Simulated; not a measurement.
# CH2GeO2: rigid scan of one bond length in Python

How does the energy of CH2GeO2 change as one bond is stretched? The task is a rigid scan of one bond length, for CH2GeO2. SMILES: O=[C]1[O][GeH2]1.

Computed with an electronic-structure code through its Python package. Level of theory: B3LYP/def2-SVP.

## (1) Starting point

Bond lengths: O1–C2 1.319 Å, C2–O3 1.547 Å, C2–Ge4 1.736 Å, O3–Ge4 1.778 Å, Ge4–H5 1.520 Å, Ge4–H6 1.588 Å. Angles: O1–C2–O3 147.8°, O1–C2–Ge4 146.8°, O3–C2–Ge4 65.3°, C2–O3–Ge4 62.5°, C2–Ge4–O3 52.2°, C2–Ge4–H5 112.0°, C2–Ge4–H6 109.0°, O3–Ge4–H5 116.2°, O3–Ge4–H6 113.1°, H5–Ge4–H6 128.6°.

The script holds or builds the structure itself.

## (2) Script

The input, ch2geo2_scan.py:

```python
import dft
import matplotlib.pyplot as plt
import numpy as np

system = (
    dft.Crystal.molecule()
    .atom('O', (1.557, -1.1786, 1.0127))
    .atom('C', (0.4862, -0.7748, 0.3568))
    .atom('O', (-0.813, -1.1574, -0.3915))
    .atom('Ge', (-0.3813, 0.5664, -0.3219))
    .atom('H', (0.3148, 1.134, -1.5483))
    .atom('H', (-1.1217, 1.3463, 0.846))
)

symbols = [site.symbol for site in system.cartesian_sites]
start = np.array([site.position_ang for site in system.cartesian_sites])
axis = (start[4] - start[3]) / np.linalg.norm(start[4] - start[3])
moving = [4]
lengths, energies = [1.338, 1.399, 1.459, 1.52, 1.581, 1.642, 1.703, 1.794], []
for length in lengths:
    xyz = start.copy()
    xyz[moving] += (length - np.linalg.norm(start[4] - start[3])) * axis
    point = dft.Crystal.molecule()
    for symbol, place in zip(symbols, xyz):
        point = point.atom(symbol, place.tolist())
    setup = (
        point.calculation()
        .basis(gaussian='def2-SVP')
        .functional('b3lyp')
        .scf(lower_state_search='standard')
    )
    r = setup.run(threads=1, backend='cpu').report
    energies.append(r['free_energy_ev'])
    print(f'r = {length:6.3f} A  E = {energies[-1]:.5f} eV  <S^2> = {abs(r["mean_field"]["state"]["spin_squared"]):.3f}')

fit = np.polynomial.Polynomial.fit(lengths, np.array(energies) - min(energies), 4).convert()
roots = [r.real for r in fit.deriv().roots() if abs(r.imag) < 1e-9 and fit.deriv(2)(r.real) > 0]
r_e = min(roots, key=lambda r: abs(r - lengths[int(np.argmin(energies))]))
print(f'minimum of the fit at {r_e:.4f} A, force constant {fit.deriv(2)(r_e):.2f} eV/A^2')
plt.figure(figsize=(4.5, 3))
plt.plot(lengths, np.array(energies) - min(energies), 'o-')
plt.xlabel('bond length (A)')
plt.ylabel('E - E(min) (eV)')
plt.tight_layout()
plt.savefig('scan.png', dpi=100)
```

## (3) What the engine is handed

The package turns the script's settings into the engine's input (first run):

```yaml
crystal:
  periodic: [false, false, false]
  atoms:
    - { symbol: O, position_ang: [1.557, -1.1786, 1.0127] }
    - { symbol: C, position_ang: [0.4862, -0.7748, 0.3568] }
    - { symbol: O, position_ang: [-0.813, -1.1574, -0.3915] }
    - { symbol: Ge, position_ang: [-0.3813, 0.5664, -0.3219] }
    - { symbol: H, position_ang: [0.2314005438347112, 1.065996076254248, -1.4013655178263034] }
    - { symbol: H, position_ang: [-1.1217, 1.3463, 0.846] }
basis:
  gaussian:
    orbitals: def2-SVP
hamiltonian:
  xc: b3lyp
scf:
  lower_state_search: standard
```

## (4) Launch

Run with:

```bash
$ python ch2geo2_scan.py
```

Output:

```text
r =  1.338 A  E = -61667.93837 eV  <S^2> = 0.000
r =  1.399 A  E = -61668.18730 eV  <S^2> = 0.000
r =  1.459 A  E = -61668.32172 eV  <S^2> = 0.000
r =  1.520 A  E = -61668.37143 eV  <S^2> = 0.000
r =  1.581 A  E = -61668.35367 eV  <S^2> = 0.000
r =  1.642 A  E = -61668.28457 eV  <S^2> = 0.000
r =  1.703 A  E = -61668.17687 eV  <S^2> = 0.000
r =  1.794 A  E = -61667.96576 eV  <S^2> = 0.000
minimum of the fit at 1.5318 A, force constant 17.20 eV/A^2
```

Run time: 20 s. Hardware: 1 thread of Arm Neoverse V2, shared host; peak memory 0.27 GiB.

## (5) Inputs of later runs

The engine's inputs for some of the other runs:

Run 4, against run 1:

```diff
@@ -8 +8 @@
-    - { symbol: H, position_ang: [0.2314005438347112, 1.065996076254248, -1.4013655178263034] }
+    - { symbol: H, position_ang: [0.31474247132194394, 1.1339530911109543, -1.5481986450642609] }
```

Run 5, against run 1:

```diff
@@ -8 +8 @@
-    - { symbol: H, position_ang: [0.2314005438347112, 1.065996076254248, -1.4013655178263034] }
+    - { symbol: H, position_ang: [0.3426757547105219, 1.1567298927936966, -1.5974119459517082] }
```

Run 6, against run 1:

```diff
@@ -8 +8 @@
-    - { symbol: H, position_ang: [0.2314005438347112, 1.065996076254248, -1.4013655178263034] }
+    - { symbol: H, position_ang: [0.37060903809909995, 1.1795066944764387, -1.6466252468391556] }
```

## (6) Run by run

The 8 runs, in the order started:

```
run  distance (Å)  energy from run 4 (eV)  SCF cycles  CPU time (s)
  1          1.34                  0.4331          18           2.4
  2          1.40                  0.1841          18           2.4
  3          1.46                  0.0497          18           2.4
  4          1.52                  0.0000          17           2.4
  5          1.58                  0.0178          17           2.4
  6          1.64                  0.0869          18           2.4
  7          1.70                  0.1946          19           2.5
  8          1.79                  0.4057          18           2.4
```

## (7) Summary of results

| quantity | value |
| --- | --- |
| bond length at the fit's minimum | 1.5318 Å |
| runs compared | 8 |
| range of energy | 0.433 eV |
| lowest point, distance (Å) | 1.52 |

**Reading.** The curve has its lowest point inside the range, at 1.52. The ends stand 0.433 and 0.406 eV above it. What to keep in mind:
- The rest of the molecule is held rigid at a force-field or estimated start geometry, and the basis set is modest; single-reference methods fail as a bond breaks.
- b3lyp holds the VWN-RPA fit, as in Gaussian; the form of ORCA and Turbomole is b3lyp5.
- The orbitals are restricted, so S² is zero by construction.
